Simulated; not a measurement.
# Sn: a trial structure relaxed, part 2 of 3

Where does Sn go from the start given, alpha-boron type (R-3m, No. 166)?

DFT PBEsol, scalar-relativistic, plane waves, PAW. The steps go on from the part before.

### Step 3. Coarse relaxation

input.yaml: that of step 2 with these lines changed.

```diff
@@ -31 +31,6 @@
   eigenvalues: true
+relax:
+  adjacent_minimum: "off"
+  f_tol: 0.04
+  max_steps: 70
+  cell: { stress_tol: 0.4 }
```

Output:

```text
Warning: RAYON_NUM_THREADS=1 ignored (pool sized by the plan → 1); use --threads N
Engine: dft, x86_64-unknown-linux-gnu
Pseudopotentials: kind: paw
Pseudopotential: Sn, paw, valence charge 14, recommended cutoff 420 eV (normal), Sn.paw
Functional definition: PBEsol
  exchange = pbesol_x
  correlation = pbesol_c
Crystal: 12 atoms, lattice volume = 452.752 Å³
Basis set: ecut = 420 eV, 8875 PW (Γ), exchange–correlation on 120×120×120 points (8 copies of the dense FFT grid, shifted against one another)
Bands: 101, of which v1, the nominal top of the filled ones, is band 84 counted from 1 (83 counted from 0)
Symmetry: 12 space group operations
Space group: R-3m (ITA 166), of the structure as read, at distance tolerance 7.7e-5 Å
k-points: 6 of 27
Non-local potential: Sn, projectors of the file, l = 0: 2, l = 1: 2, l = 2: 2, l = 3: 2
PAW form: soft (Blöchl's): semilocal exchange-correlation on the pseudo side does not see the compensation charge
PAW frozen core: Sn, regenerated for the run's functional, and the local potential with it (the file was generated under x = pbe(κ = 0.804, μ = 0.2195149727645171), c = pbe(β = 0.06672455060314922))
PAW one-centre angular grid: Sn, 590 points (default); XC on 64 Gauss nodes
Initial density: superposition of atomic densities (neutral atoms: chi_scale 0, normalization atom), corrected by the library's trained network
Initial wavefunctions: pseudopotential atomic-orbital guess
Functional: x = pbesol(κ = 0.804, μ = 0.12345679012345678), c = pbesol(β = 0.046)
SCF iter   1: F=—  HF=-71394.104811 eV  |F-HF|=—  |Δ(HF+E_count)|=         —  Δρ=2.94e-3  dr2=6.20e-2  ethr=1.77e-3  ⟨swp⟩=6.0  Hψ=2400  notcnv=0
preconditioner: auto → LDOS  [metal: Δε(μ)=0.050 eV  Ē_g=18.735 eV  σ=0.100 eV  W_gap=0.27  n_scr=100 (ndim 8)  ℏωp=22.6 eV  f_vac=0.160  D(μ)=6.63/eV (n_scr^D=26)  β→1.0]
SCF iter   2: F=—  HF=-71394.091428 eV  |F-HF|=—  |Δ(HF+E_count)|=   1.34e-2  Δρ=1.20e-3  dr2=1.02e-2  ethr=3.69e-5  ⟨swp⟩=2.2  Hψ=1236  notcnv=0  defer=29
SCF iter   3: F=—  HF=-71394.089579 eV  |F-HF|=—  |Δ(HF+E_count)|=   1.85e-3  Δρ=5.16e-4  dr2=1.93e-3  ethr=6.10e-6  ⟨swp⟩=2.0  Hψ=1052  notcnv=0  defer=29
SCF iter   4: F=—  HF=-71394.089185 eV  |F-HF|=—  |Δ(HF+E_count)|=   3.94e-4  Δρ=1.13e-4  dr2=1.19e-4  ethr=1.15e-6  ⟨swp⟩=2.0  Hψ=1052  notcnv=0  defer=29
SCF iter   5: F=—  HF=-71394.089236 eV  |F-HF|=—  |Δ(HF+E_count)|=   5.10e-5  Δρ=5.24e-5  dr2=2.32e-5  ethr=7.09e-8  ⟨swp⟩=2.3  Hψ=1052  notcnv=0  defer=29
SCF iter   6: F=—  HF=-71394.089263 eV  |F-HF|=—  |Δ(HF+E_count)|=   2.70e-5  Δρ=1.27e-5  dr2=1.54e-6  ethr=1.38e-8  ⟨swp⟩=2.0  Hψ=1052  notcnv=0  defer=29
SCF iter   7: F=—  HF=-71394.089263 eV  |F-HF|=—  |Δ(HF+E_count)|=   8.09e-8  Δρ=5.60e-6  dr2=3.00e-7  ethr=9.16e-10  ⟨swp⟩=2.0  Hψ=1050  notcnv=0  defer=29
SCF iter   8: F=-71394.089263 eV  HF=-71394.089263 eV  |F-HF|=9.02e-9  |Δ(HF+E_count)|=   4.36e-8  Δρ=1.71e-6  dr2=2.08e-8  ethr=5.95e-11  ⟨swp⟩=11.0  Hψ=2530  notcnv=0
SCF 1 converged in 8 iterations: F = -71394.089263 eV  dr2 = 2.08e-8
relax step   1: F+E_penalty+E_count = -71394.08926301 eV  Δ(F+E_penalty+E_count) = +0.000e0 eV  max|allowed force component| = 6.133e-1 eV/Å  Δτ_max = 0.0000 Å  P = +0.678 GPa  Ω = 452.752 Å³  (8 SCF iters, dr2 threshold 1.00e-7 eV, accepted)
Crystal: 12 atoms, lattice volume = 452.170 Å³
Basis set: ecut = 420 eV, 8857 PW (Γ), exchange–correlation on 120×120×120 points (8 copies of the dense FFT grid, shifted against one another)
Initial density: handed on by an earlier stage of this run
Initial wavefunctions: those handed on with the density
iter 1 solved again at ethr=6.17e-5 eV; its pass at ethr=3.10e-3 eV (dr2=1.04e-1 eV) is discarded
SCF iter   1: F=—  HF=-71394.636307 eV  |F-HF|=—  |Δ(HF+E_count)|=         —  Δρ=4.62e-3  dr2=1.03e-1  ethr=6.17e-5  ⟨swp⟩=1.7  Hψ=3506  notcnv=0
preconditioner: auto → LDOS  [insulator: Δε(μ)=0.109 eV  Ē_g=18.689 eV  σ=0.100 eV  W_gap=0.56  n_scr=88 (ndim 8)  ℏωp=22.6 eV  f_vac=0.151  D(μ)=3.70/eV (n_scr^D=14)  ε∞_Penn≈2.5  β→1.0]
SCF iter   2: F=—  HF=-71394.627228 eV  |F-HF|=—  |Δ(HF+E_count)|=   9.08e-3  Δρ=1.46e-3  dr2=1.88e-2  ethr=6.14e-5  ⟨swp⟩=2.2  Hψ=1170  notcnv=0
SCF iter   3: F=—  HF=-71394.624085 eV  |F-HF|=—  |Δ(HF+E_count)|=   3.14e-3  Δρ=8.97e-4  dr2=8.15e-3  ethr=1.12e-5  ⟨swp⟩=2.0  Hψ=1169  notcnv=0
SCF iter   4: F=—  HF=-71394.621761 eV  |F-HF|=—  |Δ(HF+E_count)|=   2.32e-3  Δρ=2.52e-4  dr2=5.17e-4  ethr=4.85e-6  ⟨swp⟩=2.0  Hψ=1105  notcnv=0
SCF iter   5: F=—  HF=-71394.621636 eV  |F-HF|=—  |Δ(HF+E_count)|=   1.26e-4  Δρ=5.18e-5  dr2=3.71e-5  ethr=3.08e-7  ⟨swp⟩=2.0  Hψ=1109  notcnv=0
SCF iter   6: F=-71394.621629 eV  HF=-71394.621628 eV  |F-HF|=1.42e-7  |Δ(HF+E_count)|=   7.39e-6  Δρ=1.07e-5  dr2=4.91e-7  ethr=7.14e-10  ⟨swp⟩=7.3  Hψ=3132  notcnv=0
SCF 2 converged in 6 iterations: F = -71394.621629 eV  dr2 = 4.91e-7
relax step   2: F+E_penalty+E_count = -71394.62162851 eV  Δ(F+E_penalty+E_count) = -5.324e-1 eV  max|allowed force component| = 1.158e-1 eV/Å  Δτ_max = 0.1555 Å  P = -0.682 GPa  Ω = 452.170 Å³  energy of the carried Pulay correction = +7.887e-5 eV  (6 SCF iters, dr2 threshold 1.20e-6 eV, accepted)
Crystal: 12 atoms, lattice volume = 437.382 Å³
Basis set: ecut = 420 eV, 8593 PW (Γ), exchange–correlation on 120×120×120 points (8 copies of the dense FFT grid, shifted against one another)
iter 1 solved again at ethr=8.15e-6 eV; its pass at ethr=3.10e-3 eV (dr2=1.37e-2 eV) is discarded
SCF iter   1: F=—  HF=-71394.714842 eV  |F-HF|=—  |Δ(HF+E_count)|=         —  Δρ=1.57e-3  dr2=1.44e-2  ethr=8.15e-6  ⟨swp⟩=4.0  Hψ=3715  notcnv=0
preconditioner: auto → LDOS  [metal: Δε(μ)=0.094 eV  Ē_g=18.760 eV  σ=0.100 eV  W_gap=0.48  n_scr=88 (ndim 8)  ℏωp=23.0 eV  f_vac=0.134  D(μ)=2.35/eV (n_scr^D=8)  β→1.0]
SCF iter   2: F=—  HF=-71394.714798 eV  |F-HF|=—  |Δ(HF+E_count)|=   4.37e-5  Δρ=6.60e-4  dr2=1.08e-2  ethr=8.15e-6  ⟨swp⟩=3.0  Hψ=1253  notcnv=0
SCF iter   3: F=—  HF=-71394.712688 eV  |F-HF|=—  |Δ(HF+E_count)|=   2.11e-3  Δρ=3.18e-4  dr2=1.68e-3  ethr=6.45e-6  ⟨swp⟩=3.0  Hψ=1173  notcnv=0
SCF iter   4: F=—  HF=-71394.712336 eV  |F-HF|=—  |Δ(HF+E_count)|=   3.52e-4  Δρ=7.13e-5  dr2=6.13e-5  ethr=9.99e-7  ⟨swp⟩=3.0  Hψ=1109  notcnv=0
SCF iter   5: F=—  HF=-71394.712324 eV  |F-HF|=—  |Δ(HF+E_count)|=   1.17e-5  Δρ=1.90e-5  dr2=2.60e-6  ethr=3.65e-8  ⟨swp⟩=3.0  Hψ=1153  notcnv=0
SCF iter   6: F=-71394.712325 eV  HF=-71394.712325 eV  |F-HF|=1.10e-7  |Δ(HF+E_count)|=   1.21e-7  Δρ=6.99e-6  dr2=3.63e-7  ethr=7.14e-10  ⟨swp⟩=8.7  Hψ=2518  notcnv=0
SCF 3 converged in 6 iterations: F = -71394.712325 eV  dr2 = 3.63e-7
relax step   3: F+E_penalty+E_count = -71394.71232451 eV  Δ(F+E_penalty+E_count) = -9.070e-2 eV  max|allowed force component| = 5.790e-2 eV/Å  Δτ_max = 0.0579 Å  P = -0.056 GPa  Ω = 437.382 Å³  energy of the carried Pulay correction = +2.117e-3 eV  (6 SCF iters, dr2 threshold 1.20e-6 eV, accepted)
Crystal: 12 atoms, lattice volume = 433.440 Å³
Basis set: ecut = 420 eV, 8467 PW (Γ), exchange–correlation on 120×120×120 points (8 copies of the dense FFT grid, shifted against one another)
iter 1 solved again at ethr=2.21e-6 eV; its pass at ethr=3.10e-3 eV (dr2=3.71e-3 eV) is discarded
SCF iter   1: F=—  HF=-71394.722536 eV  |F-HF|=—  |Δ(HF+E_count)|=         —  Δρ=8.71e-4  dr2=3.35e-3  ethr=2.21e-6  ⟨swp⟩=2.3  Hψ=3561  notcnv=0
preconditioner: auto → LDOS  [metal: Δε(μ)=0.053 eV  Ē_g=18.780 eV  σ=0.100 eV  W_gap=0.28  n_scr=88 (ndim 8)  ℏωp=23.1 eV  f_vac=0.128  D(μ)=2.80/eV (n_scr^D=14)  β→1.0]
SCF iter   2: F=—  HF=-71394.722297 eV  |F-HF|=—  |Δ(HF+E_count)|=   2.38e-4  Δρ=2.84e-4  dr2=1.48e-3  ethr=1.99e-6  ⟨swp⟩=2.8  Hψ=1211  notcnv=0
SCF iter   3: F=—  HF=-71394.722031 eV  |F-HF|=—  |Δ(HF+E_count)|=   2.66e-4  Δρ=1.63e-4  dr2=3.77e-4  ethr=8.83e-7  ⟨swp⟩=2.0  Hψ=1111  notcnv=0
SCF iter   4: F=—  HF=-71394.721942 eV  |F-HF|=—  |Δ(HF+E_count)|=   8.94e-5  Δρ=3.68e-5  dr2=2.02e-5  ethr=2.24e-7  ⟨swp⟩=3.0  Hψ=1109  notcnv=0
SCF iter   5: F=—  HF=-71394.721960 eV  |F-HF|=—  |Δ(HF+E_count)|=   1.82e-5  Δρ=8.93e-6  dr2=8.70e-7  ethr=1.20e-8  ⟨swp⟩=3.0  Hψ=1164  notcnv=0
SCF iter   6: F=-71394.721960 eV  HF=-71394.721960 eV  |F-HF|=1.02e-8  |Δ(HF+E_count)|=   7.80e-8  Δρ=2.87e-6  dr2=4.76e-8  ethr=1.25e-10  ⟨swp⟩=8.2  Hψ=2517  notcnv=0
SCF 4 converged in 6 iterations: F = -71394.721960 eV  dr2 = 4.76e-8
relax step   4: F+E_penalty+E_count = -71394.72195989 eV  Δ(F+E_penalty+E_count) = -9.635e-3 eV  max|allowed force component| = 3.343e-2 eV/Å  Δτ_max = 0.0357 Å  P = +0.028 GPa  Ω = 433.440 Å³  energy of the carried Pulay correction = +2.672e-3 eV  (6 SCF iters, dr2 threshold 2.10e-7 eV, accepted)
Initial wavefunctions: pseudopotential atomic-orbital guess (no wavefunctions were taken with the density)
iter 1 solved again at ethr=8.68e-7 eV; its pass at ethr=3.10e-3 eV (dr2=1.46e-3 eV) is discarded
SCF iter   1: F=—  HF=-71394.719996 eV  |F-HF|=—  |Δ(HF+E_count)|=         —  Δρ=5.86e-5  dr2=2.12e-6  ethr=8.68e-7  ⟨swp⟩=3.0  Hψ=3575  notcnv=0
eigensolver tolerance schedule: the retry pair's looser diagonalisation over-reported the residual by 686.21 of it (diagonalisation noise at 0.24 of the residual, at the tolerance the schedule requests for it); recorded, not acted on — ethr = c·dr2/N_el stays at c = 1.0e-1
preconditioner: auto → LDOS  [metal: Δε(μ)=0.051 eV  Ē_g=18.785 eV  σ=0.100 eV  W_gap=0.28  n_scr=88 (ndim 8)  ℏωp=23.1 eV  f_vac=0.129  D(μ)=2.85/eV (n_scr^D=14)  β→1.0]
SCF iter   2: F=—  HF=-71394.720025 eV  |F-HF|=—  |Δ(HF+E_count)|=   2.91e-5  Δρ=7.42e-6  dr2=2.69e-7  ethr=1.26e-9  ⟨swp⟩=3.7  Hψ=1628  notcnv=0
SCF iter   3: F=—  HF=-71394.720025 eV  |F-HF|=—  |Δ(HF+E_count)|=   3.25e-8  Δρ=4.66e-6  dr2=2.07e-7  ethr=1.60e-10  ⟨swp⟩=2.0  Hψ=1116  notcnv=0
SCF iter   4: F=—  HF=-71394.720025 eV  |F-HF|=—  |Δ(HF+E_count)|=   5.60e-8  Δρ=2.02e-6  dr2=2.09e-8  ethr=1.23e-10  ⟨swp⟩=3.0  Hψ=1134  notcnv=0
SCF iter   5: F=-71394.720025 eV  HF=-71394.720025 eV  |F-HF|=1.47e-9  |Δ(HF+E_count)|=   9.52e-9  Δρ=4.34e-7  dr2=1.48e-9  ethr=4.57e-12  ⟨swp⟩=7.0  Hψ=2158  notcnv=0
SCF 5 converged in 5 iterations: F = -71394.720025 eV  dr2 = 1.48e-9
relax step   5: F+E_penalty+E_count = -71394.72002457 eV  Δ(F+E_penalty+E_count) = +1.935e-3 eV  max|allowed force component| = 3.356e-2 eV/Å  Δτ_max = 0.0000 Å  P = +0.024 GPa  Ω = 433.440 Å³  stress off target by 2.96e-2 GPa  SCF on the basis re-selected at this cell (its energy is not comparable with the rows above)  (5 SCF iters)
basis re-selected at this cell: Δ(F+E_penalty+E_count) = +1.935e-3 eV, ΔP = -0.004 GPa vs the last step (what re-selecting the basis moved, of the pressure what is left beyond the Pulay correction that the steps carried, after the strain that the cell walked since its last selection, with what the two solves' SCF thresholds leave and, on support functions, any second-order correction that the steps lacked; it is no measure of the basis error at this ecutwfc). This SCF's stress stands 2.96e-2 GPa from its target on what of the cell is left free (relax.cell.stress_tol is 4.00e-1 GPa) and its largest allowed force component is 3.36e-2 eV/Å (relax.f_tol is 4.00e-2 eV/Å): within both
SCF converged after 5 iterations
Free energy (F): -71394.720025 eV
Harris-Foulkes:  -71394.720025 eV  (|F-HF|=1.47e-9)
Internal energy: -71394.705756 eV  (E = F + TS)
E sigma→0 (E₀):  -71394.712890 eV
Entropy (-TS):   -0.014268 eV (-1.189 meV/atom)
Fermi energy:    7.262712 eV
--- Per-component energies (eV) ---
  E_band       = -1596.418970
  E_kinetic    = 2238.646044
  E_local      = -15347.351723  (includes V_loc(G=0)·N_el)
  E_nonlocal   = -369.841449
  E_hartree    = 8636.760419
  E_xc         = -4552.039082
  E_vxc        = -1162.461689  (∫ρ·V_xc dr)
  E_paw        = -48763.908862  (= ΣΔE_a)
  E_vpaw       = -4228.926900  (= ΣTr[D̂ρ^β])
  E_aug_tail   = -0.000005  (compensation charges beyond the density's cutoff)
  E_ewald      = -13240.389176
  E_core_change = 3.418077  (= ΣΔE_core)
  E_smearing   = -0.014268  (= −TS)
  E_closure    = -0.000000  (closes the sum)
  Σ components = -71394.720025   (vs F -71394.720025, Δ=0.00e0)
--- Forces (eV/Å), atoms counted from 1 ---
  atom   1  Sn    -0.01497224     0.00864423    -0.03355740
  atom   2  Sn     0.00000000    -0.01728846    -0.03355740
  atom   3  Sn     0.01497224     0.00864423    -0.03355740
  atom   4  Sn     0.01497224    -0.00864423     0.03355740
  atom   5  Sn    -0.01497224    -0.00864423     0.03355740
  atom   6  Sn     0.00000000     0.01728846     0.03355740
  atom   7  Sn     0.00677804    -0.00391330    -0.02609988
  atom   8  Sn    -0.00000000     0.00782660    -0.02609988
  atom   9  Sn    -0.00677804    -0.00391330    -0.02609988
  atom  10  Sn    -0.00677804     0.00391330     0.02609988
  atom  11  Sn     0.00677804     0.00391330     0.02609988
  atom  12  Sn     0.00000000    -0.00782660     0.02609988
  max |Σ_I F_I| component: 4.51e-17 eV/Å
--- Stress (GPa, compression-positive) ---
        0.029592      -0.000000       0.000000
       -0.000000       0.029592      -0.000000
        0.000000      -0.000000       0.012932
  P = ⅓ Tr σ = 0.0240 GPa (0.240 kbar)
--- Band table (eV; the first three rows and the last of 6) ---
  k-point 0: bands = ["-14.4998", "-14.4797", "-14.4797", "-14.4743", "-14.4639", "-14.4622", "-14.4622", "-14.4463", "-14.4311", "-14.4311", "-14.4275", "-14.4275", "-14.4262", "-14.4242", "-14.4163", "-14.4163", "-14.4044", "-14.3935", "-14.3935", "-14.3924", "-14.3924", "-14.3900", "-14.3613", "-14.3613", "-14.3565", "-14.3565", "-14.3547", "-14.3440", "-14.3440", "-14.3333", "-14.3333", "-14.3210", "-14.3134", "-14.2998", "-14.2848", "-14.2790", "-14.2790", "-14.2672", "-14.2660", "-14.2631", "-14.2583", "-14.2583", "-14.2398", "-14.2398", "-14.2361", "-14.2189", "-14.2189", "-14.2052", "-14.2052", "-14.2017", "-14.2017", "-14.2016", "-14.2016", "-14.2001", "-14.2001", "-14.1887", "-14.1741", "-14.1741", "-14.1646", "-14.1002", "-3.5276", "-1.5428", "-1.0875", "-1.0875", "-0.8196", "-0.2502", "-0.2502", "-0.0103", "0.4145", "0.4145", "2.6903", "2.9301", "2.9301", "3.9056", "4.4956", "4.4956", "4.8562", "4.8562", "5.1104", "6.1893", "6.7448", "7.3034", "7.3034", "7.5951", "7.6125", "7.6125", "7.7459", "7.7459", "8.3412", "8.8228", "8.9594", "9.4715", "9.6942", "9.6942", "9.7516", "9.7516", "10.1032", "10.1032", "10.3389", "10.4437", "10.4437"]
  k-point 1: bands = ["-14.4994", "-14.4882", "-14.4871", "-14.4721", "-14.4587", "-14.4565", "-14.4545", "-14.4528", "-14.4450", "-14.4441", "-14.4416", "-14.4347", "-14.4337", "-14.4326", "-14.4147", "-14.4100", "-14.4040", "-14.3928", "-14.3926", "-14.3903", "-14.3869", "-14.3790", "-14.3751", "-14.3617", "-14.3588", "-14.3483", "-14.3420", "-14.3407", "-14.3322", "-14.3288", "-14.3210", "-14.3082", "-14.3039", "-14.2898", "-14.2801", "-14.2745", "-14.2727", "-14.2669", "-14.2662", "-14.2596", "-14.2582", "-14.2548", "-14.2451", "-14.2414", "-14.2301", "-14.2217", "-14.2179", "-14.2175", "-14.2099", "-14.2067", "-14.2054", "-14.2008", "-14.1984", "-14.1966", "-14.1932", "-14.1894", "-14.1850", "-14.1815", "-14.1614", "-14.1251", "-3.2302", "-2.1236", "-1.6191", "-1.2649", "-0.8822", "-0.2819", "0.0094", "0.1720", "0.9319", "1.5318", "2.1814", "2.9820", "3.4126", "3.9316", "4.3889", "4.6205", "4.8577", "4.9503", "5.2197", "5.3261", "6.0250", "6.2292", "6.5464", "7.4691", "7.5330", "7.6227", "7.7944", "8.1506", "8.5522", "8.7433", "8.9826", "9.0077", "9.2575", "9.4754", "9.6266", "9.6535", "9.8701", "10.0914", "10.3831", "10.6589", "11.2454"]
  k-point 2: bands = ["-14.4921", "-14.4893", "-14.4808", "-14.4708", "-14.4672", "-14.4601", "-14.4598", "-14.4528", "-14.4523", "-14.4456", "-14.4413", "-14.4366", "-14.4311", "-14.4285", "-14.4184", "-14.4028", "-14.4014", "-14.3926", "-14.3902", "-14.3881", "-14.3826", "-14.3815", "-14.3753", "-14.3723", "-14.3578", "-14.3499", "-14.3450", "-14.3402", "-14.3308", "-14.3192", "-14.3166", "-14.3146", "-14.2993", "-14.2904", "-14.2882", "-14.2724", "-14.2693", "-14.2691", "-14.2669", "-14.2659", "-14.2537", "-14.2510", "-14.2411", "-14.2363", "-14.2303", "-14.2242", "-14.2190", "-14.2187", "-14.2126", "-14.2057", "-14.2031", "-14.2025", "-14.1993", "-14.1973", "-14.1950", "-14.1905", "-14.1903", "-14.1821", "-14.1553", "-14.1254", "-3.1701", "-2.0235", "-1.8770", "-1.4798", "-0.8918", "-0.3252", "0.4155", "0.5708", "1.0318", "1.6946", "1.7901", "2.2059", "3.5520", "4.3431", "4.3837", "4.4999", "4.6949", "4.7523", "5.2170", "5.7408", "6.3032", "6.3800", "6.7124", "6.7617", "7.6499", "7.6987", "7.8811", "8.0730", "8.1879", "8.5293", "8.7722", "8.8745", "9.2657", "9.4097", "9.6761", "9.6831", "10.1838", "10.2344", "11.0065", "11.1067", "11.2289"]
  k-point 5: bands = ["-14.4956", "-14.4876", "-14.4787", "-14.4700", "-14.4697", "-14.4589", "-14.4547", "-14.4511", "-14.4508", "-14.4465", "-14.4462", "-14.4354", "-14.4308", "-14.4208", "-14.4129", "-14.4061", "-14.4038", "-14.3994", "-14.3938", "-14.3938", "-14.3861", "-14.3853", "-14.3789", "-14.3701", "-14.3607", "-14.3538", "-14.3403", "-14.3360", "-14.3305", "-14.3166", "-14.3129", "-14.3050", "-14.2992", "-14.2853", "-14.2831", "-14.2767", "-14.2746", "-14.2686", "-14.2652", "-14.2648", "-14.2601", "-14.2453", "-14.2423", "-14.2403", "-14.2287", "-14.2260", "-14.2255", "-14.2217", "-14.2140", "-14.2053", "-14.2018", "-14.2015", "-14.1979", "-14.1959", "-14.1938", "-14.1890", "-14.1873", "-14.1861", "-14.1531", "-14.1268", "-3.0530", "-2.1776", "-2.1034", "-1.4591", "-0.8445", "0.3686", "0.3849", "0.7526", "0.8771", "0.9831", "1.9323", "2.0285", "4.0201", "4.1486", "4.4306", "4.4427", "4.9789", "5.1618", "5.3214", "5.4610", "5.9833", "6.2412", "6.3664", "6.5716", "7.3944", "7.4979", "7.7873", "8.1422", "8.1884", "8.4524", "8.7396", "9.3213", "9.3803", "9.7293", "10.0695", "10.1474", "10.2434", "10.5973", "10.6564", "11.1086", "11.2210"]
--- Relaxed structure (4 steps of the walk, 4 accepted, 1 SCFs on fresh bases) ---
  F+E_penalty+E_count = -71394.72002457 eV   max|allowed force component| = 3.356e-2 eV/Å   (the final SCF, on the basis selected at the relaxed cell)
  cell:  # Å, volume = 433.4403 Å³
    - [4.069133645005541, 2.349315405347285, 7.556744947022083]
    - [-4.069133645005541, 2.349315405347285, 7.556744947022083]
    - [-2.1248368520732743e-33, -4.6986308105902514, 7.556744947054514]
  atoms:
    - { symbol: Sn, position: [0.025159791404116977, 0.6378145856662989, 0.02515979140411695] }
    - { symbol: Sn, position: [0.025159791404116894, 0.025159791404116894, 0.6378145856662988] }
    - { symbol: Sn, position: [0.6378145856662989, 0.025159791404116977, 0.02515979140411695] }
    - { symbol: Sn, position: [0.974840208595883, 0.3621854143337011, 0.974840208595883] }
    - { symbol: Sn, position: [0.3621854143337011, 0.974840208595883, 0.974840208595883] }
    - { symbol: Sn, position: [0.9748402085958832, 0.9748402085958832, 0.3621854143337013] }
    - { symbol: Sn, position: [0.23598586826861637, 0.6155018692244832, 0.2359858682686163] }
    - { symbol: Sn, position: [0.23598586826861634, 0.23598586826861634, 0.6155018692244831] }
    - { symbol: Sn, position: [0.6155018692244832, 0.23598586826861637, 0.2359858682686163] }
    - { symbol: Sn, position: [0.7640141317313836, 0.3844981307755168, 0.7640141317313836] }
    - { symbol: Sn, position: [0.3844981307755168, 0.7640141317313836, 0.7640141317313836] }
    - { symbol: Sn, position: [0.7640141317313834, 0.7640141317313834, 0.38449813077551687] }
```

Wall time 54 s (1 thread of an x86-64 CPU, shared host); peak memory 0.9 GiB.

The steps of the relaxation:

```csv
step,energy from step 1 (eV/cell),largest force component (eV/Å),pressure (GPa),volume (Å³)
1,0.0000,0.6133,0.68,452.75
2,-0.5324,0.1158,-0.68,452.17
3,-0.6231,0.0579,-0.06,437.38
4,-0.6327,0.0334,0.03,433.44
5,-0.6308,0.0336,0.02,433.44
```

Step 1 is the start. Step 5 repeats the geometry before it on a plane-wave basis chosen anew for that cell, so its energy need not be comparable with the rows above.

Lengths and angles in the start's conventional setting:

|  | before | after | change |
| --- | --- | --- | --- |
| a (Å) | 8.495 | 8.138 | -4.2 % |
| b (Å) | 8.495 | 8.138 | -4.2 % |
| c (Å) | 21.732 | 22.670 | +4.3 % |
| volume (Å³/atom) | 37.73 | 36.12 | -4.3 % |
| shortest distance (Å) | 2.887 | 3.034 | +5.1 % |
| space group (0.01 Å) | R-3m | R-3m | same |

The run keeps the 12 symmetry operations of the start, so it could not have lowered the symmetry.

[end of part 2 of 3]
